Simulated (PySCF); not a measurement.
# FeH₄S₄−: ligand-field states, part 2 of 3

PySCF 2.14.0. Atoms count from 0.

## (5) Ligand-field states: state-averaged CASSCF (angle to the S4 axis at 60°)

What the job is given:

```
{"job": {"kind": "lf", "basis": {"metal": "x2c-TZVPall", "ligand": "x2c-SVPall"}, "nevpt": true, "reuse": true}, "charge": -1, "metal": "Fe", "open_shell": "d5"}
Fe     0.000000     0.000000     0.000000
S      1.387024     1.387024     1.132500
H      0.606736     2.473498     1.257500
S     -1.387024    -1.387024     1.132500
H     -0.606736    -2.473498     1.257500
S     -1.387024     1.387024    -1.132500
H     -2.473498     0.606736    -1.257500
S      1.387024    -1.387024    -1.132500
H      2.473498    -0.606736    -1.257500
```

With the program's defaults for keys left out, this is: state-averaged CASSCF of the metal d shell, SC-NEVPT2 on the averaged canonical orbitals, state-interaction spin-orbit coupling.

Output:

```text
basis functions 140, electrons 95, active (5e, 5o)
start from the orbitals of the previous structure
stage 1: DIIS on the effective Fock matrix, level shift 0.30
cycle   1  E = -2864.6971881781  dE = -2.865e+03  max|g| = 2.495e+00
cycle   2  E = -2867.0462343903  dE = -2.349e+00  max|g| = 4.820e-01
cycle   3  E = -2867.3542643110  dE = -3.080e-01  max|g| = 2.715e-01
cycle   4  E = -2866.8270778406  dE =  5.272e-01  max|g| = 5.884e-01
cycle   5  E = -2865.9812490764  dE =  8.458e-01  max|g| = 9.569e-01
cycle   6  E = -2864.7159963530  dE =  1.265e+00  max|g| = 1.440e+00
cycle   7  E = -2863.5052272291  dE =  1.211e+00  max|g| = 1.748e+00
cycle   8  E = -2862.8199235090  dE =  6.853e-01  max|g| = 1.910e+00
cycle   9  E = -2862.5249090904  dE =  2.950e-01  max|g| = 2.094e+00
cycle  10  E = -2862.5134931626  dE =  1.142e-02  max|g| = 2.095e+00
cycle  11  E = -2862.6769710326  dE = -1.635e-01  max|g| = 1.999e+00
cycle  12  E = -2862.8039954737  dE = -1.270e-01  max|g| = 1.964e+00
cycle  13  E = -2862.7166868565  dE =  8.731e-02  max|g| = 2.020e+00
cycle  14  E = -2863.7579839254  dE = -1.041e+00  max|g| = 1.549e+00
cycle  15  E = -2866.8687620122  dE = -3.111e+00  max|g| = 4.985e-01
stage 2: quasi-Newton rotations from the point of smallest gradient
cycle  17  E = -2867.3649380881  dE = -1.067e-02  max|g| = 4.334e-01
cycle  18  E = -2867.4936517930  dE = -1.287e-01  max|g| = 5.923e-02
cycle  19  E = -2867.5066597974  dE = -1.301e-02  max|g| = 8.424e-02
cycle  20  E = -2867.5124172336  dE = -5.757e-03  max|g| = 1.342e-02
cycle  21  E = -2867.5126987714  dE = -2.815e-04  max|g| = 1.623e-03
cycle  22  E = -2867.5127201655  dE = -2.139e-05  max|g| = 6.990e-04
cycle  23  E = -2867.5127226667  dE = -2.501e-06  max|g| = 1.719e-04
cycle  24  E = -2867.5127228298  dE = -1.631e-07  max|g| = 6.922e-05
cycle  25  E = -2867.5127228588  dE = -2.902e-08  max|g| = 2.817e-05
cycle  26  E = -2867.5127228622  dE = -3.416e-09  max|g| = 8.178e-06
converged average energy = -2867.5127228622

 mult deg   label        CASSCF/cm-1   NEVPT2/cm-1
   6   1   6A                  0.0           0.0
   4   1   4A              21981.1        8734.9
   2   2   2E              35281.4       19599.5
   4   2   4E              26518.9       19877.6
   4   1   4B              27150.6       20808.3
   2   1   2A              36022.1       23094.0
   2   1   2B              35992.0       23361.6
   4   2   4E              28647.6       24221.9
   2   1   2B              37338.6       25265.4
   4   1   4A              29175.8       26050.9
   4   2   4E              34551.5       26730.2
   4   1   4B              30116.7       27020.8
   4   1   4B              33789.2       27096.6
   4   1   4A              29911.7       27432.7
   2   1   2B              39021.0       28401.6
   2   1   2A              38993.5       29351.8
   2   2   2E              41773.8       31060.0
   4   1   4B              37795.2       32167.7
   2   2   2E              39737.6       32722.8
   4   1   4A              37567.4       32841.2
   4   2   4E              37423.0       35247.6
   2   2   2E              41127.2       35573.4
   2   1   2A              45704.5       35618.6
   2   1   2B              41095.1       36739.0
   2   1   2A              44497.8       37739.8
   2   2   2E              46793.7       38287.0
   2   1   2B              44819.5       38457.6
   2   1   2A              42338.5       38671.6
   2   1   2B              45747.7       39462.2
   4   1   4A              41770.4       40552.4
   2   2   2E              49131.1       41267.2
   2   1   2A              51763.6       42256.8
   2   1   2B              49869.9       42775.3
   4   2   4E              49355.1       43276.1
   2   1   2B              54738.3       43832.2
   2   1   2A              51326.6       43853.1
   2   1   2B              52627.6       45523.3
   2   2   2E              52690.6       46100.6
   2   1   2B              51010.8       46107.8
   2   1   2A              53158.8       46529.4
   4   1   4A              51376.9       48075.8
   2   2   2E              55928.4       48212.7
   4   1   4B              53068.6       48335.3
   4   1   4B              53440.2       48359.2
   2   2   2E              55091.6       48604.1
   4   2   4E              53029.7       48740.2
   2   1   2B              55659.0       49960.5
   2   2   2E              54649.7       50512.0
   2   1   2A              54987.6       50749.6
   2   1   2A              62604.8       51826.8
   2   1   2A              58908.9       51917.1
   2   2   2E              57050.0       54087.2
   2   2   2E              59260.4       54302.4
   2   1   2B              60091.2       55128.6
   2   1   2A              59184.1       56970.8
   2   1   2B              59756.3       57852.3
   2   1   2B              58979.2       58006.1
   2   1   2A              71001.4       60683.7
   2   1   2B              71447.3       61478.3
   2   1   2A              61156.6       62071.5

spin-orbit levels / cm-1
      0.00  x2  6A 1.00
      3.86  x2  6A 1.00
     11.64  x2  6A 1.00
   8750.33  x2  4A 1.00
   8768.32  x2  4A 1.00
  19389.68  x2  2E 0.94 4E 0.04
  19680.87  x2  2E 0.80 4E 0.17
  19840.02  x2  4E 1.00
  19880.79  x2  4E 0.95 2E 0.04
  19900.08  x2  4E 0.87 2E 0.11
  19913.40  x2  4E 0.92 2E 0.07
  20823.37  x2  4B 0.96
  20858.91  x2  4B 0.97
  23078.17  x2  2A 0.99
  23439.79  x2  2B 0.96
  24188.79  x2  4E 1.00
  24250.89  x2  4E 0.99
  24257.08  x2  4E 0.99
  24281.66  x2  4E 0.99
  25215.50  x2  2B 0.96 4B 0.03
  26041.55  x2  4A 0.99
  26057.11  x2  4A 0.97
  26596.90  x2  4E 0.95 4B 0.04
  26618.88  x2  4E 0.86 4B 0.11
  26629.88  x2  4E 0.71 4B 0.28
  26844.90  x2  4E 0.95
  27014.89  x2  4B 0.92 4B 0.06
  27096.15  x2  4B 0.95
  27229.59  x2  4B 0.78 4E 0.14 4B 0.08
  27339.16  x2  4B 0.69 4E 0.30
```

Wall time 11 s (1 thread of Arm Neoverse V1, shared host); peak memory 0.33 GiB.

In short:

| quantity | value |
| --- | --- |
| spin-orbit constant ζ | 390 cm⁻¹ |

Powder susceptibility:

| T (K) | χT (cm³ K/mol) | μ(eff) |
| --- | --- | --- |
| 2 | 3.604 | 5.37 |
| 20 | 4.354 | 5.90 |
| 100 | 4.381 | 5.92 |
| 300 | 4.382 | 5.92 |

## (6) Ligand-field states: state-averaged CASSCF (angle to the S4 axis at 65°)

What the job is given:

```
{"job": {"kind": "lf", "basis": {"metal": "x2c-TZVPall", "ligand": "x2c-SVPall"}, "nevpt": true, "reuse": true}, "charge": -1, "metal": "Fe", "open_shell": "d5"}
Fe     0.000000     0.000000     0.000000
S      1.451540     1.451540     0.957230
H      0.678373     2.545135     1.062885
S     -1.451540    -1.451540     0.957230
H     -0.678373    -2.545135     1.062885
S     -1.451540     1.451540    -0.957230
H     -2.545135     0.678373    -1.062885
S      1.451540    -1.451540    -0.957230
H      2.545135    -0.678373    -1.062885
```

Level: state-averaged CASSCF of the metal d shell, SC-NEVPT2 on the averaged canonical orbitals, state-interaction spin-orbit coupling.

Output:

```text
basis functions 140, electrons 95, active (5e, 5o)
start from the orbitals of the previous structure
stage 1: DIIS on the effective Fock matrix, level shift 0.30
cycle   1  E = -2866.4503833531  dE = -2.866e+03  max|g| = 1.186e+00
cycle   2  E = -2867.3306412097  dE = -8.803e-01  max|g| = 3.699e-01
cycle   3  E = -2867.1575149887  dE =  1.731e-01  max|g| = 5.320e-01
cycle   4  E = -2866.9276408159  dE =  2.299e-01  max|g| = 4.951e-01
cycle   5  E = -2866.5368231356  dE =  3.908e-01  max|g| = 6.806e-01
cycle   6  E = -2865.6104901907  dE =  9.263e-01  max|g| = 1.231e+00
cycle   7  E = -2864.6447921628  dE =  9.657e-01  max|g| = 1.425e+00
cycle   8  E = -2864.6972539499  dE = -5.246e-02  max|g| = 1.428e+00
cycle   9  E = -2864.8679264084  dE = -1.707e-01  max|g| = 1.418e+00
cycle  10  E = -2865.0576671505  dE = -1.897e-01  max|g| = 1.368e+00
cycle  11  E = -2865.1888249015  dE = -1.312e-01  max|g| = 1.320e+00
cycle  12  E = -2865.3957948101  dE = -2.070e-01  max|g| = 1.207e+00
cycle  13  E = -2865.3731770632  dE =  2.262e-02  max|g| = 1.252e+00
cycle  14  E = -2865.2248234636  dE =  1.484e-01  max|g| = 1.296e+00
cycle  15  E = -2866.6533347732  dE = -1.429e+00  max|g| = 5.548e-01
stage 2: quasi-Newton rotations from the point of smallest gradient
cycle  17  E = -2867.4963411452  dE = -1.657e-01  max|g| = 9.375e-02
cycle  19  E = -2867.5044452708  dE = -8.104e-03  max|g| = 3.262e-02
cycle  20  E = -2867.5088728812  dE = -4.428e-03  max|g| = 9.497e-03
cycle  21  E = -2867.5091284193  dE = -2.555e-04  max|g| = 3.642e-03
cycle  22  E = -2867.5091814905  dE = -5.307e-05  max|g| = 5.619e-04
cycle  23  E = -2867.5091829295  dE = -1.439e-06  max|g| = 2.322e-04
cycle  24  E = -2867.5091833426  dE = -4.130e-07  max|g| = 4.789e-05
cycle  25  E = -2867.5091833570  dE = -1.441e-08  max|g| = 2.379e-05
cycle  26  E = -2867.5091833611  dE = -4.079e-09  max|g| = 7.492e-06
converged average energy = -2867.5091833611

 mult deg   label        CASSCF/cm-1   NEVPT2/cm-1
   6   1   6A                  0.0           0.0
   4   1   4A              19865.8        5032.7
   4   1   4B              25221.8       15887.9
   4   2   4E              24652.4       16693.9
   2   2   2E              33758.2       16946.9
   2   1   2A              34104.7       19494.1
   2   1   2B              34295.4       19916.2
   2   1   2B              35791.3       21899.3
   4   2   4E              29026.0       24567.9
   4   1   4A              28746.0       25474.3
   2   1   2A              37324.6       25546.1
   4   1   4B              30319.2       27422.2
   4   1   4A              30038.4       27560.5
   4   1   4B              33289.3       27598.6
   2   2   2E              37939.5       27819.3
   4   2   4E              34534.5       27855.3
   2   1   2B              39379.5       29509.6
   2   2   2E              40272.0       29603.8
   2   1   2A              43617.9       31854.8
   4   1   4B              38077.9       32796.8
   4   1   4A              37510.7       32797.3
   2   1   2B              39602.7       33255.0
   4   2   4E              38094.9       35216.4
   2   2   2E              41259.7       35667.1
   2   2   2E              45705.5       36958.4
   2   1   2B              44230.6       37928.9
   2   1   2A              42230.7       38085.2
   2   1   2A              44165.5       38273.2
   2   1   2B              45217.1       38799.0
   2   1   2A              50546.7       39507.6
   2   2   2E              48331.0       39997.2
   2   1   2B              49026.2       40766.4
   4   1   4A              43186.7       41279.3
   2   1   2B              54014.3       43413.5
   2   1   2A              51874.9       44979.6
   2   1   2B              52139.0       45697.8
   4   2   4E              51288.3       46212.9
   2   1   2A              52856.5       46340.0
   4   1   4B              53017.9       46541.8
   2   2   2E              54808.7       47214.7
   2   2   2E              53991.1       47892.7
   4   2   4E              52806.9       48144.0
   2   2   2E              53373.3       48186.9
   2   1   2B              53851.7       48438.8
   2   2   2E              56412.7       48618.4
   2   1   2B              55926.9       49501.3
   2   1   2A              55070.0       50269.9
   4   1   4A              52863.9       50975.3
   2   1   2A              61964.8       51737.5
   2   1   2A              59914.9       52857.2
   4   1   4B              55812.9       53160.1
   2   1   2B              57959.7       56893.2
   2   2   2E              60628.0       57087.8
   2   1   2B              61730.7       57281.9
   2   2   2E              59479.7       57742.6
   2   1   2A              61241.2       59262.8
   2   1   2B              61611.6       59309.3
   2   1   2A              72146.2       61103.0
   2   1   2B              72022.9       62801.6
   2   2   2E              64568.5       63672.2

spin-orbit levels / cm-1
      0.00  x2  6A 0.99
      8.61  x2  6A 0.99
     26.06  x2  6A 1.00
   5076.80  x2  4A 0.99
   5098.71  x2  4A 0.99
  15832.59  x2  4B 0.92 4E 0.07
  15839.16  x2  4B 0.92 4E 0.04 2E 0.04
  16622.12  x2  4E 0.99
  16730.12  x2  4E 0.90 2E 0.07
  16784.34  x2  4E 0.99
  16814.58  x2  4E 0.92 4B 0.06
  16856.41  x2  2E 0.88 4E 0.06 4B 0.06
  17098.54  x2  2E 0.98
  19506.81  x2  2A 0.99
  20015.59  x2  2B 0.97
  21899.34  x2  2B 0.99
  24536.51  x2  4E 0.99
  24599.50  x2  4E 0.99
  24618.34  x2  4E 0.99
  24641.32  x2  4E 1.00
  25484.82  x2  4A 0.99
  25507.52  x2  4A 0.99
  25617.38  x2  2A 0.99
  27407.95  x2  4B 0.88 4B 0.07 2E 0.05
  27461.14  x2  4B 0.87 4B 0.08
  27491.84  x2  4B 0.67 4E 0.22 4B 0.09
  27516.48  x2  4B 0.63 4E 0.28 4B 0.05
  27575.35  x2  4A 0.96 2E 0.03
  27601.52  x2  4A 0.98
  27711.56  x2  4E 1.00
```

It took 11 s on 1 thread of Arm Neoverse V1, shared host; peak memory 0.33 GiB.

Warnings kept with the result: strongly covalent, metal-shell active space is small for this complex.

Key values:

| quantity | value |
| --- | --- |
| spin-orbit constant ζ | 391 cm⁻¹ |

Powder susceptibility:

| T (K) | χT (cm³ K/mol) | μ(eff) |
| --- | --- | --- |
| 2 | 3.013 | 4.91 |
| 20 | 4.258 | 5.83 |
| 100 | 4.368 | 5.91 |
| 300 | 4.374 | 5.91 |

## (7) Ligand-field states: state-averaged CASSCF (angle to the S4 axis at 72°)

What the job is given:

```
{"job": {"kind": "lf", "basis": {"metal": "x2c-TZVPall", "ligand": "x2c-SVPall"}, "nevpt": true, "reuse": true}, "charge": -1, "metal": "Fe", "open_shell": "d5"}
Fe     0.000000     0.000000     0.000000
S      1.523209     1.523209     0.699923
H      0.757953     2.624715     0.777178
S     -1.523209    -1.523209     0.699923
H     -0.757953    -2.624715     0.777178
S     -1.523209     1.523209    -0.699923
H     -2.624715     0.757953    -0.777178
S      1.523209    -1.523209    -0.699923
H      2.624715    -0.757953    -0.777178
```

With the program's defaults for keys left out, this is: state-averaged CASSCF of the metal d shell, SC-NEVPT2 on the averaged canonical orbitals, state-interaction spin-orbit coupling.

Output:

```text
basis functions 140, electrons 95, active (5e, 5o)
start from the orbitals of the previous structure
stage 1: DIIS on the effective Fock matrix, level shift 0.30
cycle   1  E = -2865.6413765583  dE = -2.866e+03  max|g| = 1.454e+00
cycle   2  E = -2867.1043415331  dE = -1.463e+00  max|g| = 4.426e-01
cycle   3  E = -2867.4000946029  dE = -2.958e-01  max|g| = 2.332e-01
cycle   4  E = -2867.1745029782  dE =  2.256e-01  max|g| = 5.199e-01
cycle   5  E = -2867.0265562960  dE =  1.479e-01  max|g| = 5.686e-01
cycle   6  E = -2866.7533425185  dE =  2.732e-01  max|g| = 7.355e-01
cycle   7  E = -2866.2401904894  dE =  5.132e-01  max|g| = 8.526e-01
cycle   8  E = -2865.6427475522  dE =  5.974e-01  max|g| = 1.095e+00
cycle   9  E = -2865.1784234980  dE =  4.643e-01  max|g| = 1.238e+00
cycle  10  E = -2864.8239660588  dE =  3.545e-01  max|g| = 1.355e+00
cycle  11  E = -2864.6889130290  dE =  1.351e-01  max|g| = 1.395e+00
cycle  12  E = -2864.6513612411  dE =  3.755e-02  max|g| = 1.410e+00
cycle  13  E = -2864.7289121596  dE = -7.755e-02  max|g| = 1.369e+00
cycle  14  E = -2865.5715878731  dE = -8.427e-01  max|g| = 1.059e+00
cycle  15  E = -2865.8657158307  dE = -2.941e-01  max|g| = 9.167e-01
stage 2: quasi-Newton rotations from the point of smallest gradient
cycle  17  E = -2867.4617940889  dE = -6.170e-02  max|g| = 2.197e-01
cycle  18  E = -2867.4841099693  dE = -2.232e-02  max|g| = 5.392e-02
cycle  19  E = -2867.4966959982  dE = -1.259e-02  max|g| = 3.019e-02
cycle  20  E = -2867.4973375083  dE = -6.415e-04  max|g| = 7.645e-03
cycle  21  E = -2867.4974020533  dE = -6.455e-05  max|g| = 1.696e-03
cycle  22  E = -2867.4974103989  dE = -8.346e-06  max|g| = 4.282e-04
cycle  23  E = -2867.4974111546  dE = -7.556e-07  max|g| = 8.857e-05
cycle  24  E = -2867.4974112166  dE = -6.203e-08  max|g| = 4.064e-05
cycle  25  E = -2867.4974112229  dE = -6.313e-09  max|g| = 1.861e-05
cycle  26  E = -2867.4974112236  dE = -6.576e-10  max|g| = 3.749e-06
converged average energy = -2867.4974112236

 mult deg   label        CASSCF/cm-1   NEVPT2/cm-1
   4   1   4A                  0.0           0.0
   6   1   6A             -16794.1         110.1
   4   1   4B               4692.7        8536.9
   4   2   4E               4136.8       10457.7
   2   2   2E              14487.9       12975.5
   2   1   2A              14458.8       14594.8
   2   1   2B              14889.6       15256.8
   2   1   2B              16512.4       17221.9
   2   1   2A              17653.3       20073.9
   2   2   2E              17859.1       21309.4
   4   1   4A              11268.4       24699.7
   2   2   2E              20939.8       25286.6
   4   2   4E              12713.1       25463.3
   2   1   2A              23423.7       26023.8
   2   1   2B              19276.1       26835.6
   2   1   2B              22022.8       27479.1
   4   1   4A              13397.1       27817.0
   4   1   4B              13692.5       27942.7
   4   1   4B              16405.6       28672.7
   4   2   4E              17967.9       29886.8
   2   2   2E              23722.8       32661.2
   4   1   4A              20633.5       32846.2
   4   1   4B              21495.3       33565.3
   4   2   4E              21965.0       34963.8
   2   1   2A              31310.8       35682.6
   2   2   2E              27431.9       36113.8
   2   1   2B              26090.7       36572.5
   2   1   2A              25044.8       36664.0
   2   1   2A              26699.6       37949.2
   2   1   2B              31192.4       39083.4
   2   2   2E              30129.6       39167.8
   2   1   2B              28695.9       39522.1
   4   1   4A              28098.6       41875.9
   2   1   2B              36563.5       43854.6
   2   1   2B              34579.5       43932.6
   2   1   2A              35246.1       45242.1
   4   1   4B              36146.4       46009.5
   4   2   4E              35462.9       46347.5
   2   1   2A              35536.2       46810.2
   2   2   2E              37221.0       46892.9
   2   2   2E              38046.8       47927.6
   2   2   2E              39874.6       48113.3
   2   2   2E              35955.0       48765.7
   2   1   2B              38133.2       49194.1
   2   1   2A              38446.6       49325.5
   2   1   2A              44187.0       51869.3
   2   1   2B              41954.5       52413.6
   4   2   4E              38969.2       52810.3
   2   1   2A              44489.3       54100.6
   2   1   2B              40019.1       54786.8
   4   1   4A              38544.5       55554.1
   2   2   2E              45831.2       58261.9
   4   1   4B              43355.0       59134.5
   2   1   2B              47322.3       59846.3
   2   1   2A              46602.8       59870.9
   2   1   2A              56469.5       60128.6
   2   1   2B              47382.5       60351.8
   2   2   2E              46762.2       62334.7
   2   2   2E              58017.4       64311.6
   2   2   2E              49399.7       64312.3

spin-orbit levels / cm-1
      0.00  x2  4A 0.57 6A 0.43
     70.95  x2  4A 0.58 6A 0.42
    477.28  x2  6A 1.00
    781.16  x2  6A 0.58 4A 0.42
    865.36  x2  6A 0.57 4A 0.43
   8856.29  x2  4B 0.97
   8877.74  x2  4B 0.98
  10688.54  x2  4E 1.00
  10825.83  x2  4E 0.98
  10918.01  x2  4E 0.99
  10980.24  x2  4E 0.98
  13210.45  x2  2E 0.99
  13451.67  x2  2E 0.98
  14954.30  x2  2A 1.00
  15681.87  x2  2B 0.98
  17559.44  x2  2B 0.99
  20495.03  x2  2A 0.99
  21724.71  x2  2E 0.99
  21747.24  x2  2E 0.99
  25013.88  x2  4A 0.89 2E 0.09
  25061.14  x2  4A 0.97
  25495.20  x2  2E 0.80 4A 0.10 2B 0.04
  25590.55  x2  4E 0.42 2E 0.39 2A 0.18
  25755.83  x2  2E 0.49 4E 0.47
  25835.78  x2  4E 0.96 2E 0.04
  25859.48  x2  4E 0.96
  25886.14  x2  4E 0.98
  26596.27  x2  2A 0.79 4E 0.13 2E 0.06
  27319.54  x2  2B 0.94 2E 0.04
  27952.34  x2  2B 0.95
```

It took 11 s on 1 thread of Arm Neoverse V1, shared host; peak memory 0.33 GiB.

Warnings kept with the result: strongly covalent, metal-shell active space is small for this complex; spin Hamiltonian not valid, low-lying orbital states.

Key values:

| quantity | value |
| --- | --- |
| spin-orbit constant ζ | 393 cm⁻¹ |

Powder susceptibility:

| T (K) | χT (cm³ K/mol) | μ(eff) |
| --- | --- | --- |
| 2 | 1.687 | 3.67 |
| 20 | 2.119 | 4.12 |
| 100 | 2.714 | 4.66 |
| 300 | 2.962 | 4.87 |

[end of part 2 of 3]
